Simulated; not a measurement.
# LaLuN2 (ordered alloy on rocksalt lattice): maximally localised Wannier functions

Where do the localised orbitals of LaLuN2 (ordered alloy on rocksalt lattice) sit, how far are they spread, and how do the settings change that? The runs, in order: PBE, anion s p, 4×4×2; r2SCAN, anion s p, 6×6×4; r2SCAN, metal d and anion p, 6×6×4; HSE06, anion s p, 6×6×4; HSE06, anion p, 6×6×4 (level, trial orbitals, Wannier mesh).

Method: plane waves, PAW.

4 further runs of the same task are left out: 4 that didn't finish.

## (1) The structure to begin with

The structure is tetragonal, space group P4/mmm (No. 123). The conventional cell has a = 3.576 Å, b = 3.576 Å, c = 5.054 Å, α = 90.00°, β = 90.00°, γ = 90.00°. Around La (site symmetry 4/mmm) lie 6 N at 2.53 Å. N (site symmetry 4/mmm) is surrounded by 2 La at 2.53 Å and 4 Lu at 2.53 Å. Lu (site symmetry 4/mmm) is surrounded by 6 N at 2.53 Å. Around N (site symmetry 4/mmm) lie 2 Lu at 2.53 Å and 4 La at 2.53 Å.

Structure file:

```
CELL_PARAMETERS angstrom
3.57611 0.00000 0.00000
0.00000 3.57611 0.00000
0.00000 0.00000 5.05424
ATOMIC_POSITIONS crystal
La 0.00000 0.00000 0.00000
N 0.00000 0.00000 0.50000
Lu 0.50000 0.50000 0.50000
N 0.50000 0.50000 0.00000
```

Cell and atoms come from an earlier r2SCAN relaxation. No run includes spin-orbit coupling, which matters for La, Lu.

## (2) PBE, anion s p, 4×4×2

input.yaml

```yaml
crystal:
  lattice:
    - [3.5761113832, 0.0, 0.0]
    - [0.0, 3.5761113832, 0.0]
    - [0.0, 0.0, 5.0542413923]
  atoms:
    - { symbol: La, position: [0.0, 0.0, 0.0] }
    - { symbol: "N", position: [0.0, 0.0, 0.5] }
    - { symbol: Lu, position: [0.5, 0.5, 0.5] }
    - { symbol: "N", position: [0.5, 0.5, 0.0] }
kpoints:
  mp_grid: { grid: [6, 6, 4] }
  band_path:
    path:
      - [[0.0, 0.0, 0.0], [-6.448747241798e-52, 0.5, 0.0], [0.5, 0.5, 0.0], [0.0, 0.0, 0.0], [0.0, 0.0, 0.5], [-6.448747241798e-52, 0.5, 0.5], [0.5, 0.5, 0.5], [0.0, 0.0, 0.5]]
      - [[-6.448747241798e-52, 0.5, 0.0], [-6.448747241798e-52, 0.5, 0.5]]
      - [[0.5, 0.5, 0.0], [0.5, 0.5, 0.5]]
    npoints: 10
hamiltonian:
  xc: pbe
scf:
  occupations: { method: fermi_dirac, width: 0.02 }
  n_extra_bands: 6
output:
  forces: false
  stress: false
  eigenvalues: true
  wannier:
    kmesh: [4, 4, 2]
    projections: [{ species: "N", l: s, shell: 2 }, { species: "N", l: p, shell: 2 }]
    minimise: true
    write_hr: true
    conv_tol: 1.0e-08
    max_iter: 3000
  write_density: true
  write_potential: true
  elf: true
  volumetric_format: npy
```

Started as:

```sh
$ dft run input.yaml --threads 4 --pin off --max-ram 3686MiB --backend cpu --events-out ev --progress --plain --runs-dir out
```

Standard output:

```text
Warning: RAYON_NUM_THREADS=4 ignored (pool sized by the plan → 4); use --threads N
La: projections on atomic orbitals take those of the free atom [Kr 4d10] 4f0 5s2 5p6 5d1 6s2, of charge +0.00 (hamiltonian.pseudopotentials.projection_atoms); the dataset's partial waves leave at most 1.9e-5 of an orbital's norm unspanned inside its sphere
Lu: projections on atomic orbitals take those of the free atom [Kr 4d10] 4f14 5s2 5p6 5d1 6s2, of charge +0.00 (hamiltonian.pseudopotentials.projection_atoms); the dataset's partial waves leave at most 5.1e-5 of an orbital's norm unspanned inside its sphere
scf.n_extra_bands = 6 over 23 filled bands (N_el = 46.0): the run solves 29 bands
Engine: dft, aarch64-unknown-linux-gnu
Pseudopotentials: kind: paw
Pseudopotential: La, paw, valence charge 11, recommended cutoff 420 eV (normal), La.paw
Pseudopotential: N, paw, valence charge 5, recommended cutoff 420 eV (normal), N.paw
Pseudopotential: Lu, paw, valence charge 25, recommended cutoff 420 eV (normal), Lu.paw
Functional definition: PBE
  parameter kappa = 0.804
  parameter beta = 0.06672455060314922
  exchange = pbe_x(kappa = kappa, mu = beta*pi^2/3)
  correlation = pbe_c(beta = beta)
Crystal: 4 atoms, lattice volume = 64.637 Å³
Basis set: ecut = 420 eV, 1245 PW (Γ)
Bands: 29, of which v1, the nominal top of the filled ones, is band 23 counted from 1 (22 counted from 0)
Symmetry: 16 space group operations
Space group: P4/mmm (ITA 123), of the structure as read, at distance tolerance 4.0e-5 Å
k-points: 30 of 144
Non-local potential: La, projectors of the file, l = 0: 3, l = 1: 2, l = 2: 2, l = 3: 3
Non-local potential: N, projectors of the file, l = 0: 2, l = 1: 2, l = 2: 1
Non-local potential: Lu, projectors of the file, l = 0: 3, l = 1: 2, l = 2: 2, l = 3: 3
PAW form: soft (Blöchl's): semilocal exchange-correlation on the pseudo side does not see the compensation charge
PAW one-centre angular grid: La, 590 points (default); XC on 64 Gauss nodes
PAW one-centre angular grid: N, 110 points (default); XC on 64 Gauss nodes
PAW one-centre angular grid: Lu, 590 points (default); XC on 64 Gauss nodes
Initial density: superposition of atomic densities (neutral atoms: chi_scale 0, normalization atom), corrected by the library's trained network
Initial wavefunctions: pseudopotential atomic-orbital guess
Functional: x = pbe(κ = 0.804, μ = 0.2195149727645171), c = pbe(β = 0.06672455060314922)
SCF iter   1: F=—  HF=-21755.943727 eV  |F-HF|=—  |Δ(HF+E_count)|=         —  Δρ=1.76e-3  dr2=2.30e-3  ethr=1.77e-3  ⟨swp⟩=6.3  Hψ=4377  notcnv=0
preconditioner: auto → Kerker (q_TF=auto, 2.578 Å⁻¹)  [metal: Δε(μ)=0.056 eV  Ē_g=13.449 eV  σ=0.020 eV  W_gap=0.48  n_scr=20 (ndim 8)  ℏωp=30.6 eV  f_vac=0.000  D(μ)=0.47/eV (n_scr^D=0)]
SCF iter   2: F=—  HF=-21755.941069 eV  |F-HF|=—  |Δ(HF+E_count)|=   2.66e-3  Δρ=1.13e-3  dr2=1.01e-3  ethr=5.01e-6  ⟨swp⟩=3.2  Hψ=2732  notcnv=0  defer=43
preconditioner: auto → Resta (q_TF=auto, 2.578 Å⁻¹)  ε∞=6.2  [insulator: Δε(μ)=0.069 eV  Ē_g=13.457 eV  σ=0.020 eV  W_gap=0.58  n_scr=20 (ndim 8)  ℏωp=30.6 eV  f_vac=0.000  D(μ)=0.41/eV (n_scr^D=0)  ε∞_Penn≈6.2]
SCF iter   3: F=—  HF=-21755.941020 eV  |F-HF|=—  |Δ(HF+E_count)|=   4.91e-5  Δρ=7.02e-4  dr2=5.99e-4  ethr=2.20e-6  ⟨swp⟩=2.0  Hψ=1635  notcnv=0  defer=43
SCF iter   4: F=—  HF=-21755.940900 eV  |F-HF|=—  |Δ(HF+E_count)|=   1.20e-4  Δρ=2.38e-4  dr2=4.64e-5  ethr=1.30e-6  ⟨swp⟩=2.0  Hψ=1323  notcnv=0  defer=43
SCF iter   5: F=—  HF=-21755.940892 eV  |F-HF|=—  |Δ(HF+E_count)|=   7.66e-6  Δρ=1.25e-4  dr2=9.37e-6  ethr=1.01e-7  ⟨swp⟩=2.2  Hψ=1583  notcnv=0  defer=43
SCF iter   6: F=—  HF=-21755.940890 eV  |F-HF|=—  |Δ(HF+E_count)|=   2.78e-6  Δρ=5.25e-5  dr2=1.19e-6  ethr=2.04e-8  ⟨swp⟩=3.1  Hψ=1761  notcnv=0  defer=43
SCF iter   7: F=—  HF=-21755.940890 eV  |F-HF|=—  |Δ(HF+E_count)|=   2.59e-7  Δρ=1.67e-5  dr2=1.18e-7  ethr=2.59e-9  ⟨swp⟩=3.1  Hψ=1848  notcnv=0  defer=43
SCF iter   8: F=-21755.940890 eV  HF=-21755.940890 eV  |F-HF|=1.87e-8  |Δ(HF+E_count)|=   8.16e-8  Δρ=7.71e-6  dr2=3.38e-8  ethr=2.17e-10  ⟨swp⟩=9.9  Hψ=3970  notcnv=0
SCF 1 converged in 8 iterations: F = -21755.940890 eV  dr2 = 3.38e-8
NSCF: frozen V_eff on 93 k-points
NSCF: frozen V_eff on 15 k-points
the Wannier pass solved 15 of the 32 points of its mesh, and has the states at the others by symmetry: states obtained by the crystal's operations at points that were solved too leave a residual of 4.56e-13 eV (read by the count's bands and the next), within 1.67e-5 eV
NSCF: frozen V_eff on 15 k-points
the Wannier pass solved 15 of the 32 points of its mesh, and has the states at the others by symmetry: states obtained by the crystal's operations at points that were solved too leave a residual of 3.45e-13 eV (read by the count's bands and the next), within 1.67e-5 eV
SCF converged after 8 iterations
Free energy (F): -21755.940890 eV
Harris-Foulkes:  -21755.940890 eV  (|F-HF|=1.87e-8)
Internal energy: -21755.940375 eV  (E = F + TS)
E sigma→0 (E₀):  -21755.940633 eV
Entropy (-TS):   -0.000514 eV (-0.129 meV/atom)
Fermi energy:    13.814583 eV
--- Per-component energies (eV) ---
  E_band       = 89.853025
  E_kinetic    = 871.276289
  E_local      = -7635.639908  (includes V_loc(G=0)·N_el)
  E_nonlocal   = 762.628914
  E_hartree    = 3200.073409
  E_xc         = -480.224470
  E_vxc        = -561.884064  (∫ρ·V_xc dr)
  E_paw        = -13043.762845  (= ΣΔE_a)
  E_vpaw       = 253.321469  (= ΣTr[D̂ρ^β])
  E_aug_tail   = 0.000213  (compensation charges beyond the density's cutoff)
  E_ewald      = -5430.291977
  E_smearing   = -0.000514  (= −TS)
  E_closure    = -0.000000  (closes the sum)
  Σ components = -21755.940890   (vs F -21755.940890, Δ=0.00e0)
--- Band table (eV; the first three rows and the last of 30) ---
  k-point 0: bands = ["-41.6047", "-16.8200", "-12.3328", "-12.2135", "-12.2135", "-0.9530", "-0.2515", "-0.2515", "0.8364", "1.3468", "9.5784", "9.5784", "9.6066", "9.6330", "9.6748", "9.6762", "9.6762", "12.5486", "13.1612", "13.1612", "13.4500", "13.4500", "13.6031", "13.6758", "16.3734", "16.6560", "16.6560", "16.6720", "17.7559"]
  k-point 1: bands = ["-41.6047", "-16.8215", "-12.3279", "-12.2130", "-12.2130", "-1.5349", "-0.2531", "-0.2531", "1.4691", "1.7756", "9.5766", "9.5766", "9.6114", "9.6303", "9.6745", "9.6774", "9.6774", "11.6878", "12.3135", "13.0049", "13.0049", "13.3464", "13.3464", "13.9601", "15.8926", "17.0587", "17.2959", "17.2959", "18.0748"]
  k-point 2: bands = ["-41.6047", "-16.8230", "-12.3230", "-12.2125", "-12.2125", "-1.9033", "-0.2546", "-0.2546", "1.6067", "2.5563", "9.5744", "9.5744", "9.6198", "9.6277", "9.6742", "9.6790", "9.6790", "10.9758", "11.2622", "12.8731", "12.8731", "13.2542", "13.2542", "14.7286", "14.7996", "17.2968", "17.8757", "17.8757", "18.1166"]
  k-point 29: bands = ["-41.5920", "-16.5367", "-12.3898", "-12.3898", "-12.3014", "-1.4963", "-1.3687", "-1.3687", "1.3664", "2.8205", "9.5913", "9.6301", "9.6301", "9.6726", "9.6726", "9.6734", "9.7066", "11.0603", "11.3553", "11.3553", "11.7932", "13.7022", "13.7022", "16.4634", "16.4634", "17.6309", "17.6309", "18.1796", "18.1796"]
Wannier search: line search 1 of at most 3000: gauge-dependent spread (as the search counts it) 2.4728181 Å², largest recent change 4.6e-2 Å² and fall left 6.5e-5 Å² against conv_tol 1.0e-8 Å², 0 stops escaped
```

Run time: 3 s. Hardware: 4 threads of Arm Neoverse V2, shared host; peak memory 0.41 GiB.

wannier.win names the bands that the functions span: 9-10, combinations of 11-25 (counted from 1; 23 are filled by count, though the bands overlap). Combinations are drawn from entangled bands, so such a model needn't follow any one band.

The head of wannier.spreads.toml:

```toml
omega_i_ang2 = 13.741173251562245
omega_d_ang2 = 0.022827392247551544
omega_od_ang2 = 1.3001988143836396
omega_total_ang2 = 15.064199458193436
least_projectability = 0.7268081411413646
b_vectors_match_mmn = true
n_iter = 64
converged = true
rejected_fitted_steps = 1
```

The functions (centres in Å, on-site energies from the highest level of the last filled band):

```
n       x       y      z  spread (Å²)  on-site (eV)  nearest atoms  distance (Å)
1  -0.125   0.125  2.037        1.642        -5.518             N2          0.52
2   1.925   2.301  0.000        1.938        -4.800             N4          0.53
3  -0.125   0.125  3.017        1.642        -5.518             N2          0.52
4   0.285   0.020  2.527        1.949        -3.707             N2          0.29
5  -0.020  -0.285  2.527        1.949        -3.707             N2          0.29
6   1.788   1.788  0.000        2.069        -2.471             N4          0.00
7   2.163   1.413  0.000        1.938        -4.811             N4          0.53
8   1.275   1.652  0.000        1.938        -4.800             N4          0.53
```

The largest hoppings ⟨m, 0|H|n, R⟩, one of each Hermitian pair (signs follow the phases of the functions):

| m | n | R | distance (Å) | t (eV) |
| --- | --- | --- | --- | --- |
| 1 | 3 | 0 0 0 | 0.98 | -3.920 |
| 2 | 7 | 0 0 0 | 0.92 | -3.188 |
| 7 | 8 | 0 0 0 | 0.92 | 3.188 |
| 2 | 8 | 0 0 0 | 0.92 | 3.182 |
| 3 | 5 | 0 0 0 | 0.65 | 2.043 |
| 1 | 5 | 0 0 0 | 0.65 | 2.043 |
| 3 | 4 | 0 0 0 | 0.65 | -2.043 |
| 1 | 4 | 0 0 0 | 0.65 | -2.043 |

Interpolated bands at the corners of the path, eV from the highest level of the last filled band:

```
point      e1      e2     e3     e4     e5     e6     e7     e8
    Γ  -13.10  -12.59  -1.39  -0.78  -0.78  -0.49  -0.49  -0.33
    X  -12.37  -10.33  -3.94  -2.92  -2.41  -2.31  -2.26  -0.74
    M  -12.84  -12.71  -1.96  -1.96  -1.29  -0.10   0.12   0.12
    Γ  -13.10  -12.59  -1.39  -0.78  -0.78  -0.49  -0.49  -0.33
    Z  -12.33  -11.38  -2.96  -2.67  -1.06  -1.06  -0.68  -0.68
    R  -10.91  -10.17  -5.03  -3.40  -2.69  -2.64  -2.55  -2.50
    A  -12.57  -11.12  -2.88  -2.58  -2.58  -2.14  -0.23  -0.23
    Z  -12.33  -11.38  -2.96  -2.67  -1.06  -1.06  -0.68  -0.68
    X  -12.37  -10.33  -3.94  -2.92  -2.41  -2.31  -2.26  -0.74
    R  -10.91  -10.17  -5.03  -3.40  -2.69  -2.64  -2.55  -2.50
    M  -12.84  -12.71  -1.96  -1.96  -1.29  -0.10   0.12   0.12
    A  -12.57  -11.12  -2.88  -2.58  -2.58  -2.14  -0.23  -0.23
```

Along the path each interpolated band stays within 0.14, 0.16, 0.13, 0.20, 0.11, 0.15, 0.23, 0.23 eV of the nearest computed level, from the lowest band up.

Density in a lattice plane of the grid's cell (edges 3.58 and 5.05 Å, at 0.000 of the third edge), which holds La and N.

Values in e/Å³, 12 rows by 8 columns:
```
1.56 1.68 0.84 0.17 0.08 0.17 0.84 1.68
1.22 0.93 0.34 0.10 0.06 0.10 0.34 0.93
0.43 0.31 0.14 0.07 0.06 0.07 0.14 0.31
0.73 0.49 0.21 0.09 0.07 0.09 0.21 0.49
2.84 1.53 0.42 0.14 0.09 0.14 0.42 1.53
3.47 2.49 0.58 0.16 0.10 0.16 0.58 2.49
2.84 1.53 0.42 0.14 0.09 0.14 0.42 1.53
0.73 0.49 0.21 0.09 0.07 0.09 0.21 0.49
0.43 0.31 0.14 0.07 0.06 0.07 0.14 0.31
1.22 0.93 0.34 0.10 0.06 0.10 0.34 0.93
1.56 1.68 0.84 0.17 0.08 0.17 0.84 1.68
1.37 1.62 1.10 0.23 0.09 0.23 1.10 1.62
```
Columns run along the first of these edges and rows up along the second, over one cell in 8 and 12 even steps from the bottom left corner. Atoms in the plane (fractional): La at (0.00, 0.00), N at (0.00, 0.50).

ELF in the same plane.

Values, 12 rows by 8 columns:
```
0.37 0.76 0.76 0.14 0.04 0.14 0.76 0.76
0.79 0.75 0.40 0.06 0.05 0.06 0.40 0.75
0.28 0.21 0.11 0.07 0.08 0.07 0.11 0.21
0.69 0.62 0.46 0.22 0.11 0.22 0.46 0.62
0.69 0.81 0.72 0.33 0.12 0.33 0.72 0.81
0.01 0.66 0.76 0.36 0.11 0.36 0.76 0.66
0.69 0.81 0.72 0.33 0.12 0.33 0.72 0.81
0.69 0.62 0.46 0.22 0.11 0.22 0.46 0.62
0.28 0.21 0.11 0.07 0.08 0.07 0.11 0.21
0.79 0.75 0.40 0.06 0.05 0.06 0.40 0.75
0.37 0.76 0.76 0.14 0.04 0.14 0.76 0.76
0.03 0.45 0.81 0.20 0.04 0.20 0.81 0.45
```
Columns run along the first of these edges and rows up along the second, over one cell in 8 and 12 even steps from the bottom left corner. Atoms in the plane (fractional): La at (0.00, 0.00), N at (0.00, 0.50).

Both are smooth fields of the valence electrons: close to the nuclei they are not physical.

The highest ELF values outside the cores: 0.83 in the shell around N, 0.6 Å from N.

## (3) r2SCAN, anion s p, 6×6×4

Edit input.yaml of step 2 so:

```diff
@@ -19,3 +19,3 @@
 hamiltonian:
-  xc: pbe
+  xc: r2scan
 scf:
@@ -28,3 +28,3 @@
   wannier:
-    kmesh: [4, 4, 2]
+    kmesh: [6, 6, 4]
     projections: [{ species: "N", l: s, shell: 2 }, { species: "N", l: p, shell: 2 }]
```

Started as:

```sh
$ dft run input.yaml --threads 4 --pin off --max-ram 3686MiB --backend cpu --events-out ev --progress --plain --runs-dir out
```

Standard output (excerpt; [...] marks lines left out):

```text
Warning: RAYON_NUM_THREADS=4 ignored (pool sized by the plan → 4); use --threads N
La: projections on atomic orbitals take those of the free atom [Kr 4d10] 4f0 5s2 5p6 5d1 6s2, of charge +0.00 (hamiltonian.pseudopotentials.projection_atoms); the dataset's partial waves leave at most 1.9e-5 of an orbital's norm unspanned inside its sphere
Lu: projections on atomic orbitals take those of the free atom [Kr 4d10] 4f14 5s2 5p6 5d1 6s2, of charge +0.00 (hamiltonian.pseudopotentials.projection_atoms); the dataset's partial waves leave at most 5.1e-5 of an orbital's norm unspanned inside its sphere
scf.n_extra_bands = 6 over 23 filled bands (N_el = 46.0): the run solves 29 bands
[...]
Pseudopotentials: kind: paw
Pseudopotential: La, paw, valence charge 11, recommended cutoff 500 eV (meta_gga), La.paw
Pseudopotential: N, paw, valence charge 5, recommended cutoff 500 eV (meta_gga), N.paw
Pseudopotential: Lu, paw, valence charge 25, recommended cutoff 500 eV (meta_gga), Lu.paw
Functional definition: r2SCAN
[...]
NSCF: frozen V_eff on 34 k-points
the Wannier pass solved 34 of the 144 points of its mesh, and has the states at the others by symmetry: states obtained by the crystal's operations at points that were solved too leave a residual of 6.56e-13 eV (read by the count's bands and the next), within 6.67e-6 eV
SCF converged after 9 iterations
Free energy (F): -21784.423594 eV
[...]
E sigma→0 (E₀):  -21784.423304 eV
Entropy (-TS):   -0.000579 eV (-0.145 meV/atom)
Fermi energy:    13.899074 eV
[...]
--- Band table (eV; the first three rows and the last of 30) ---
[...]
Wannier search: line search 1 of at most 3000: gauge-dependent spread (as the search counts it) 2.8415184 Å², largest recent change 1.0e-1 Å² and fall left 1.3e-4 Å² against conv_tol 1.0e-8 Å², 0 stops escaped
WARN: <dir> 132 periodic images of 132 elements of H(R) lie 4.88e-4 to 1.95e-3 Å beyond their element's nearest image, near the 9.77e-4 Å window within which an element is shared among its images; whether they share it moves the interpolated H(k) by 1.7e-3 eV (Frobenius norm, root mean [...]
```

Run time: 8.8 s. Hardware: 4 threads of Arm Neoverse V2, shared host; peak memory 0.57 GiB.

wannier.win names the bands that the functions span: 9-10, combinations of 11-25 (counted from 1; 23 are filled by count, though the bands overlap). Combinations are drawn from entangled bands, so such a model needn't follow any one band.

The head of wannier.spreads.toml:

```toml
omega_i_ang2 = 17.3023298678348
omega_d_ang2 = 0.015231415060115355
omega_od_ang2 = 1.4079596687541704
omega_total_ang2 = 18.725520951649084
least_projectability = 0.719449472894414
b_vectors_match_mmn = true
n_iter = 30
converged = true
rejected_fitted_steps = 0
```

The functions (centres in Å, on-site energies from the highest level of the last filled band):

```
n       x       y      z  spread (Å²)  on-site (eV)  nearest atoms  distance (Å)
1  -0.001   0.001  3.156        1.919        -7.210             N2          0.63
2   2.167   1.421  0.000        2.224        -5.159             N4          0.53
3  -0.001   0.001  1.898        1.919        -7.210             N2          0.63
4   0.002   0.000  2.527        2.723        -2.675             N2          0.00
5   0.000  -0.002  2.527        2.723        -2.675             N2          0.00
6   1.788   1.788  0.000        2.769        -2.653             N4          0.00
7   1.280   1.644  0.000        2.224        -5.157             N4          0.53
8   1.917   2.300  0.000        2.224        -5.156             N4          0.53
```

Along the path each interpolated band stays within 0.05, 0.06, 0.21, 0.05, 0.05, 0.06, 0.12, 0.12 eV of the nearest computed level, from the lowest band up.

(Part 1 of 2 ends here.)
